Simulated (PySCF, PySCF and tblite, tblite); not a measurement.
# C₈H₁₄O₂: conformers and averaged spectra

Which conformers does C₈H₁₄O₂ (`CC(=O)OC1CCCCC1`) populate, and what do their averaged NMR parameters look like?

Computed with tblite 0.8.0 (tight binding) and PySCF 2.14.0 (DFT, with response routines of our own); each step states its level. Atoms count from 0 throughout.

## (1) The starting structure


Bonds of the start (Å): C0–C1 1.51, C0–H10 1.11, C0–H11 1.11, C0–H12 1.12, C1–O2 1.20, C1–O3 1.33, C4–C5 1.53, C4–C9 1.52, C4–H13 1.10, C5–C6 1.53, C5–H14 1.09, C5–H15 1.09, C6–C7 1.53, C6–H16 1.09, C6–H17 1.09, C7–C8 1.53, C7–H18 1.09, C7–H19 1.09, C8–C9 1.53, C8–H20 1.09, C8–H21 1.09, C9–H22 1.09, C9–H23 1.09, O3–C4 1.44.

## (2) GFN2-xTB relaxation, conformer 1

What the job is given:

```
{"job": {"xc": "GFN2-xTB", "basis": "xTB", "kind": "relax"}, "charge": 0, "multiplicity": 1}
C      3.869300    -0.056400     0.369500
C      2.552200    -0.397500    -0.280600
O      2.410200    -1.181900    -1.181300
O      1.560300     0.306900     0.267200
C      0.238100     0.115300    -0.258800
C     -0.436200    -1.073700     0.424000
C     -1.868000    -1.226200    -0.079300
C     -2.661200     0.054600     0.162000
C     -1.981200     1.237000    -0.521600
C     -0.550200     1.397700    -0.017300
H      3.742400    -0.030300     1.475100
H      4.626800    -0.806300     0.070100
H      4.180800     0.957000     0.023700
H      0.325800    -0.085500    -1.334600
H     -0.434300    -0.904300     1.503400
H      0.137300    -1.979200     0.217600
H     -1.852000    -1.448000    -1.148400
H     -2.346200    -2.064500     0.430200
H     -3.677000    -0.060300    -0.220500
H     -2.726500     0.244700     1.235500
H     -2.541300     2.153900    -0.329400
H     -1.967300     1.071900    -1.601200
H     -0.551200     1.607700     1.054000
H     -0.057200     2.229400    -0.523500
```

Command:

```
$ OMP_NUM_THREADS=1 python ens_run.py task.json out
```

The driver reads the study from task.json and runs its stages one after another.

Output:

```text
step      E/eV     max force
  0    -882.79608    0.849
  1    -882.81902    0.415
  2    -882.82705    0.261
  3    -882.82796    0.130
  4    -882.82834    0.128
  5    -882.82846    0.061
  6    -882.82851    0.027
  7    -882.82855    0.015
  8    -882.82856    0.014
  9    -882.82857    0.008
 10    -882.82857    0.005
 11    -882.82858    0.004
```

Gain 0.033 eV; displacement 0.01 Å root mean square.

## (3) GFN2-xTB relaxation, conformer 2

What the job is given:

```
{"job": {"xc": "GFN2-xTB", "basis": "xTB", "kind": "relax"}, "charge": 0, "multiplicity": 1}
C      3.347700    -0.153900     0.769000
C      2.341700    -0.300500    -0.345500
O      2.607600    -0.295800    -1.518900
O      1.113500    -0.455800     0.147000
C      0.039200    -0.628500    -0.790300
C     -1.069000    -1.409100    -0.088400
C     -1.684200    -0.588600     1.042100
C     -2.211000     0.741600     0.513800
C     -1.078900     1.530300    -0.136600
C     -0.462100     0.731100    -1.280400
H      3.488400    -1.149500     1.250900
H      4.307700     0.199800     0.346000
H      2.958600     0.557400     1.531700
H      0.430900    -1.198400    -1.643700
H     -0.657300    -2.339700     0.306000
H     -1.832300    -1.658000    -0.827800
H     -2.491800    -1.156900     1.507800
H     -0.920500    -0.400500     1.798400
H     -2.997000     0.557000    -0.222500
H     -2.645500     1.320000     1.331500
H     -0.310600     1.740000     0.610500
H     -1.450700     2.484100    -0.515600
H      0.372200     1.278300    -1.723200
H     -1.206500     0.559300    -2.059900
```

Output:

```text
step      E/eV     max force
  0    -882.76948    0.842
  1    -882.79210    0.412
  2    -882.80005    0.259
  3    -882.80096    0.130
  4    -882.80135    0.116
  5    -882.80145    0.071
  6    -882.80150    0.027
  7    -882.80153    0.015
  8    -882.80155    0.016
  9    -882.80156    0.009
 10    -882.80156    0.005
 11    -882.80157    0.005
 12    -882.80157    0.005
 13    -882.80157    0.005
 14    -882.80157    0.003
```

Relaxing gained 0.032 eV and moved the atoms by 0.01 Å on average (rms).

## (4) GFN2-xTB relaxation, conformer 3

What the job is given:

```
{"job": {"xc": "GFN2-xTB", "basis": "xTB", "kind": "relax"}, "charge": 0, "multiplicity": 1}
C      3.729000     0.567800    -0.624500
C      2.283200     0.570200    -0.189700
O      1.856100     1.195900     0.744800
O      1.566100    -0.224300    -0.984400
C      0.156600    -0.406900    -0.764400
C     -0.143100    -1.048100     0.589400
C     -1.638100    -1.331700     0.703000
C     -2.439600    -0.044500     0.532200
C     -2.124100     0.605500    -0.811700
C     -0.629900     0.892700    -0.926800
H      4.179000    -0.413900    -0.348300
H      3.785700     0.684300    -1.729900
H      4.263500     1.387500    -0.107700
H     -0.121400    -1.102800    -1.566200
H      0.164700    -0.366000     1.382800
H      0.430400    -1.972700     0.687900
H     -1.932900    -2.049200    -0.067000
H     -1.850600    -1.778000     1.675900
H     -3.507700    -0.260300     0.599300
H     -2.184200     0.648500     1.336300
H     -2.682600     1.537100    -0.916600
H     -2.430900    -0.062300    -1.620600
H     -0.327300     1.592300    -0.146800
H     -0.398900     1.337900    -1.897300
```

Output:

```text
step      E/eV     max force
  0    -882.77003    0.841
  1    -882.79234    0.410
  2    -882.80012    0.258
  3    -882.80101    0.128
  4    -882.80137    0.132
  5    -882.80150    0.053
  6    -882.80155    0.026
  7    -882.80158    0.014
  8    -882.80160    0.015
  9    -882.80161    0.009
 10    -882.80161    0.004
 11    -882.80161    0.004
```

The energy fell by 0.032 eV, and the atoms moved 0.01 Å (root mean square).

## (5) Shieldings, conformer 1: PBE0/6-31G*

What the job is given:

```
{"job": {"xc": "PBE0", "basis": "6-31G*", "kind": "nmr", "pop": true}, "charge": 0, "multiplicity": 1}
C      3.868753    -0.055081     0.370032
C      2.552009    -0.396390    -0.280342
O      2.410523    -1.180924    -1.181137
O      1.559649     0.307128     0.267280
C      0.237588     0.115139    -0.258820
C     -0.436309    -1.073752     0.424270
C     -1.868014    -1.226225    -0.079228
C     -2.661159     0.054647     0.161929
C     -1.981332     1.237195    -0.521702
C     -0.550391     1.397706    -0.017399
H      3.752857    -0.029450     1.449607
H      4.618010    -0.785754     0.082301
H      4.180216     0.932204     0.035600
H      0.325991    -0.086211    -1.334467
H     -0.434282    -0.904323     1.503622
H      0.137694    -1.978912     0.217682
H     -1.851678    -1.447987    -1.148419
H     -2.346183    -2.064682     0.430090
H     -3.677032    -0.060498    -0.220457
H     -2.726242     0.244847     1.235491
H     -2.541179     2.154105    -0.329262
H     -1.967446     1.072087    -1.601324
H     -0.551464     1.607618     1.053860
H     -0.056985     2.229371    -0.523294
```

Output:

```text
coarse grid: 19544 points
cycle   1  E = -463.1280892290  dE =  1.460e+00  |g| = 9.282e-01  |ddm| = 4.363e+00
cycle   2  E = -462.8363211978  dE =  2.918e-01  |g| = 1.553e+00  |ddm| = 1.933e+00
cycle   3  E = -463.2900941062  dE = -4.538e-01  |g| = 2.903e-01  |ddm| = 1.350e+00
cycle   4  E = -463.3066262823  dE = -1.653e-02  |g| = 7.553e-02  |ddm| = 2.827e-01
cycle   5  E = -463.3075315561  dE = -9.053e-04  |g| = 2.663e-02  |ddm| = 6.565e-02
cycle   6  E = -463.3076841881  dE = -1.526e-04  |g| = 5.141e-03  |ddm| = 2.360e-02
cycle   7  E = -463.3076897784  dE = -5.590e-06  |g| = 1.376e-03  |ddm| = 5.979e-03
final grid: 187288 points
cycle   8  E = -463.2210760062  dE = -4.977e-05  |g| = 1.412e-02  |ddm| = 3.870e-02
cycle   9  E = -463.2210322049  dE =  4.380e-05  |g| = 2.059e-02  |ddm| = 2.864e-02
cycle  10  E = -463.2211199485  dE = -8.774e-05  |g| = 2.263e-03  |ddm| = 1.656e-02
cycle  11  E = -463.2211208969  dE = -9.485e-07  |g| = 6.538e-04  |ddm| = 2.048e-03
cycle  12  E = -463.2211209748  dE = -7.785e-08  |g| = 1.882e-04  |ddm| = 6.527e-04
cycle  13  E = -463.2211209813  dE = -6.479e-09  |g| = 5.286e-05  |ddm| = 1.867e-04
cycle  14  E = -463.2211209819  dE = -5.912e-10  |g| = 1.045e-05  |ddm| = 5.828e-05
converged SCF energy = -463.2211209819

GIAO shielding tensors (ppm)
atom      isotropic    diamagn.    paramagn.     s11        s22        s33       span
  0 C      174.729     251.940     -77.211    153.309    168.964    201.913     48.605
  1 C       35.865     242.961    -207.096    -52.818     69.891     90.522    143.341
  2 O      -60.100     401.947    -462.047   -329.590   -165.386    314.676    644.266
  3 O      127.651     399.901    -272.250    -26.139    201.818    207.273    233.412
  4 C      125.221     243.125    -117.904     93.232    121.410    161.020     67.788
  5 C      163.263     248.020     -84.757    152.024    166.179    171.587     19.562
  6 C      170.399     243.885     -73.486    166.000    167.892    177.305     11.306
  7 C      169.498     242.850     -73.352    166.167    168.780    173.548      7.381
  8 C      170.096     243.675     -73.579    166.213    167.587    176.488     10.275
  9 C      163.749     246.973     -83.224    157.362    163.371    170.514     13.152
 10 H       30.529      29.572       0.957     26.380     30.740     34.468      8.088
 11 H       30.747      27.058       3.689     26.693     29.337     36.212      9.519
 12 H       30.360      28.368       1.992     26.954     29.421     34.705      7.751
 13 H       27.457      33.143      -5.686     23.975     27.883     30.513      6.538
 14 H       31.128      32.707      -1.579     27.636     30.378     35.370      7.733
 15 H       30.101      32.399      -2.298     25.053     30.429     34.822      9.769
 16 H       30.877      30.679       0.198     27.000     29.363     36.267      9.266
 17 H       30.582      29.764       0.819     25.461     28.764     37.522     12.061
 18 H       30.691      29.078       1.613     26.004     28.571     37.498     11.494
 19 H       31.107      29.889       1.218     27.782     28.896     36.643      8.861
 20 H       30.506      29.444       1.062     25.421     28.645     37.452     12.031
 21 H       30.894      30.366       0.528     27.335     29.018     36.331      8.996
 22 H       30.805      32.192      -1.387     27.375     29.847     35.193      7.817
 23 H       30.489      31.463      -0.975     25.773     29.530     36.163     10.391
```

Wall time 27 s (1 thread of Arm Neoverse V2, shared host); peak memory 0.83 GiB.

This run: HOMO -7.47 eV, LUMO 0.89 eV; dipole 1.96 D.

## (6) Shieldings, conformer 2: PBE0/6-31G*

What the job is given:

```
{"job": {"xc": "PBE0", "basis": "6-31G*", "kind": "nmr", "pop": false}, "charge": 0, "multiplicity": 1}
C      3.347368    -0.154389     0.769947
C      2.341702    -0.300831    -0.344869
O      2.608000    -0.296398    -1.518180
O      1.113342    -0.455324     0.147294
C      0.039372    -0.628574    -0.790110
C     -1.069039    -1.409107    -0.088626
C     -1.684143    -0.588669     1.041958
C     -2.211101     0.741681     0.513966
C     -1.079090     1.530451    -0.136477
C     -0.462543     0.730834    -1.280250
H      3.491002    -1.123247     1.243534
H      4.293005     0.192336     0.365352
H      2.974125     0.539595     1.517565
H      0.431515    -1.198636    -1.643320
H     -0.658327    -2.340151     0.305722
H     -1.832442    -1.657135    -0.828180
H     -2.491843    -1.156602     1.507681
H     -0.920250    -0.400510     1.798034
H     -2.997020     0.557417    -0.222517
H     -2.645606     1.320035     1.331637
H     -0.310957     1.740165     0.610774
H     -1.451122     2.484106    -0.515727
H      0.371463     1.278115    -1.723508
H     -1.207186     0.558616    -2.059500
```

Output:

```text
coarse grid: 19544 points
cycle   1  E = -463.1253071040  dE =  1.465e+00  |g| = 9.315e-01  |ddm| = 4.364e+00
cycle   2  E = -462.8355807944  dE =  2.897e-01  |g| = 1.552e+00  |ddm| = 1.951e+00
cycle   3  E = -463.2902077338  dE = -4.546e-01  |g| = 2.814e-01  |ddm| = 1.347e+00
cycle   4  E = -463.3056127814  dE = -1.541e-02  |g| = 7.966e-02  |ddm| = 2.796e-01
cycle   5  E = -463.3066652966  dE = -1.053e-03  |g| = 2.574e-02  |ddm| = 6.964e-02
cycle   6  E = -463.3068070565  dE = -1.418e-04  |g| = 5.137e-03  |ddm| = 2.259e-02
cycle   7  E = -463.3068125658  dE = -5.509e-06  |g| = 1.286e-03  |ddm| = 5.469e-03
final grid: 187288 points
cycle   8  E = -463.2199974856  dE = -6.655e-05  |g| = 1.390e-02  |ddm| = 4.812e-02
cycle   9  E = -463.2199558999  dE =  4.159e-05  |g| = 2.017e-02  |ddm| = 2.817e-02
cycle  10  E = -463.2200397732  dE = -8.387e-05  |g| = 2.750e-03  |ddm| = 1.639e-02
cycle  11  E = -463.2200411850  dE = -1.412e-06  |g| = 7.058e-04  |ddm| = 2.444e-03
cycle  12  E = -463.2200412749  dE = -8.991e-08  |g| = 1.853e-04  |ddm| = 6.707e-04
cycle  13  E = -463.2200412811  dE = -6.210e-09  |g| = 5.995e-05  |ddm| = 1.978e-04
cycle  14  E = -463.2200412818  dE = -7.562e-10  |g| = 1.066e-05  |ddm| = 6.482e-05
converged SCF energy = -463.2200412818

GIAO shielding tensors (ppm)
atom      isotropic    diamagn.    paramagn.     s11        s22        s33       span
  0 C      174.618     252.240     -77.622    153.088    169.006    201.760     48.672
  1 C       36.134     243.382    -207.248    -53.285     71.147     90.540    143.825
  2 O      -63.113     399.928    -463.041   -336.455   -169.196    316.312    652.767
  3 O      141.112     400.302    -259.190    -26.091    219.615    229.811    255.901
  4 C      129.515     239.575    -110.060     97.482    126.299    164.765     67.282
  5 C      164.564     245.483     -80.920    156.725    165.225    171.740     15.015
  6 C      172.941     244.176     -71.235    166.478    172.641    179.704     13.226
  7 C      168.958     243.048     -74.090    165.891    168.078    172.906      7.016
  8 C      173.233     244.610     -71.378    165.796    172.853    181.049     15.253
  9 C      165.257     246.283     -81.025    154.405    167.420    173.947     19.542
 10 H       30.301      28.592       1.709     26.891     29.333     34.679      7.788
 11 H       30.697      27.560       3.136     26.652     29.167     36.270      9.618
 12 H       30.423      30.357       0.066     26.125     31.135     34.009      7.883
 13 H       27.191      31.359      -4.168     23.716     27.594     30.262      6.546
 14 H       30.513      30.530      -0.018     26.401     28.779     36.359      9.958
 15 H       30.832      31.205      -0.372     27.393     28.697     36.408      9.015
 16 H       30.780      29.936       0.845     25.884     28.718     37.740     11.856
 17 H       30.408      30.720      -0.312     26.879     29.284     35.061      8.181
 18 H       30.986      30.410       0.577     27.369     29.004     36.586      9.217
 19 H       30.574      29.400       1.174     26.016     28.423     37.283     11.267
 20 H       30.605      31.199      -0.594     26.915     29.866     35.033      8.118
 21 H       30.835      30.329       0.507     25.819     28.881     37.805     11.986
 22 H       30.194      31.573      -1.379     25.473     29.927     35.184      9.710
 23 H       31.017      31.738      -0.720     27.588     28.859     36.605      9.017
```

Run time: 25 s. Hardware: 1 thread of Arm Neoverse V2, shared host; peak memory 0.84 GiB.

This run: HOMO -7.53 eV, LUMO 0.83 eV; dipole 2.00 D.

## (7) Shieldings, conformer 3: PBE0/6-31G*

What the job is given:

```
{"job": {"xc": "PBE0", "basis": "6-31G*", "kind": "nmr", "pop": false}, "charge": 0, "multiplicity": 1}
C      3.728796     0.566529    -0.625199
C      2.283100     0.569419    -0.190441
O      1.856741     1.195483     0.744226
O      1.565460    -0.224666    -0.984837
C      0.155988    -0.407210    -0.764726
C     -0.143167    -1.048173     0.589278
C     -1.638079    -1.331727     0.702951
C     -2.439538    -0.044598     0.532151
C     -2.124079     0.605646    -0.811659
C     -0.629994     0.892667    -0.926858
H      4.175232    -0.388418    -0.356592
H      3.791831     0.681628    -1.703340
H      4.261398     1.367967    -0.123091
H     -0.122102    -1.103204    -1.566377
H      0.164674    -0.365792     1.382479
H      0.430657    -1.972510     0.688278
H     -1.932766    -2.049133    -0.067044
H     -1.850500    -1.777853     1.675978
H     -3.507643    -0.260254     0.599214
H     -2.184057     0.648231     1.336227
H     -2.682515     1.537367    -0.916305
H     -2.430626    -0.062365    -1.620497
H     -0.326897     1.592006    -0.146732
H     -0.398862     1.338089    -1.897194
```

Output:

```text
coarse grid: 19544 points
cycle   1  E = -463.1254719285  dE =  1.462e+00  |g| = 9.246e-01  |ddm| = 4.368e+00
cycle   2  E = -462.8363167699  dE =  2.892e-01  |g| = 1.546e+00  |ddm| = 1.931e+00
cycle   3  E = -463.2855816100  dE = -4.493e-01  |g| = 2.952e-01  |ddm| = 1.365e+00
cycle   4  E = -463.3026935579  dE = -1.711e-02  |g| = 7.368e-02  |ddm| = 2.793e-01
cycle   5  E = -463.3035397072  dE = -8.461e-04  |g| = 2.683e-02  |ddm| = 6.263e-02
cycle   6  E = -463.3036933638  dE = -1.537e-04  |g| = 5.219e-03  |ddm| = 2.349e-02
cycle   7  E = -463.3036992206  dE = -5.857e-06  |g| = 1.316e-03  |ddm| = 6.112e-03
final grid: 187288 points
cycle   8  E = -463.2170353962  dE = -5.640e-05  |g| = 1.369e-02  |ddm| = 3.908e-02
cycle   9  E = -463.2169953069  dE =  4.009e-05  |g| = 1.982e-02  |ddm| = 2.757e-02
cycle  10  E = -463.2170770394  dE = -8.173e-05  |g| = 2.181e-03  |ddm| = 1.588e-02
cycle  11  E = -463.2170778957  dE = -8.563e-07  |g| = 7.077e-04  |ddm| = 2.033e-03
cycle  12  E = -463.2170779890  dE = -9.324e-08  |g| = 1.864e-04  |ddm| = 6.904e-04
cycle  13  E = -463.2170779953  dE = -6.335e-09  |g| = 5.280e-05  |ddm| = 1.815e-04
cycle  14  E = -463.2170779959  dE = -5.850e-10  |g| = 1.054e-05  |ddm| = 5.641e-05
converged SCF energy = -463.2170779959

GIAO shielding tensors (ppm)
atom      isotropic    diamagn.    paramagn.     s11        s22        s33       span
  0 C      173.763     251.916     -78.153    151.081    168.135    202.072     50.991
  1 C       35.574     243.703    -208.129    -52.663     71.041     88.342    141.005
  2 O      -71.636     403.697    -475.333   -345.451   -165.602    296.144    641.595
  3 O      134.962     398.569    -263.607     -6.557    178.823    232.621    239.177
  4 C      118.851     241.557    -122.706     88.608    107.368    160.577     71.969
  5 C      166.201     248.340     -82.139    156.206    169.628    172.770     16.564
  6 C      169.293     243.667     -74.373    165.842    167.032    175.006      9.164
  7 C      169.711     243.351     -73.640    166.947    168.735    173.451      6.504
  8 C      169.262     243.513     -74.250    165.835    167.025    174.927      9.092
  9 C      166.025     248.083     -82.058    156.020    169.525    172.530     16.510
 10 H       30.386      28.524       1.863     27.044     29.499     34.616      7.572
 11 H       30.516      28.862       1.654     26.534     30.365     34.650      8.117
 12 H       30.843      27.434       3.409     26.877     29.527     36.123      9.246
 13 H       28.340      32.112      -3.772     24.463     29.574     30.983      6.520
 14 H       29.458      32.691      -3.233     24.830     29.883     33.661      8.832
 15 H       30.590      32.002      -1.412     25.693     29.924     36.151     10.458
 16 H       31.095      30.713       0.382     27.277     29.355     36.652      9.375
 17 H       30.521      29.703       0.817     25.507     28.680     37.375     11.867
 18 H       30.767      29.377       1.389     26.047     28.673     37.580     11.533
 19 H       30.993      29.993       1.000     27.892     28.660     36.426      8.534
 20 H       30.519      29.491       1.027     25.514     28.668     37.374     11.859
 21 H       31.095      30.526       0.569     27.288     29.348     36.649      9.361
 22 H       29.444      32.418      -2.974     24.800     29.883     33.648      8.848
 23 H       30.572      31.685      -1.112     25.717     29.892     36.108     10.391
```

It took 25 s on 1 thread of Arm Neoverse V2, shared host; peak memory 0.91 GiB.

In short: HOMO -7.33 eV, LUMO 0.83 eV; dipole 1.62 D.

[end of part 1 of 3]
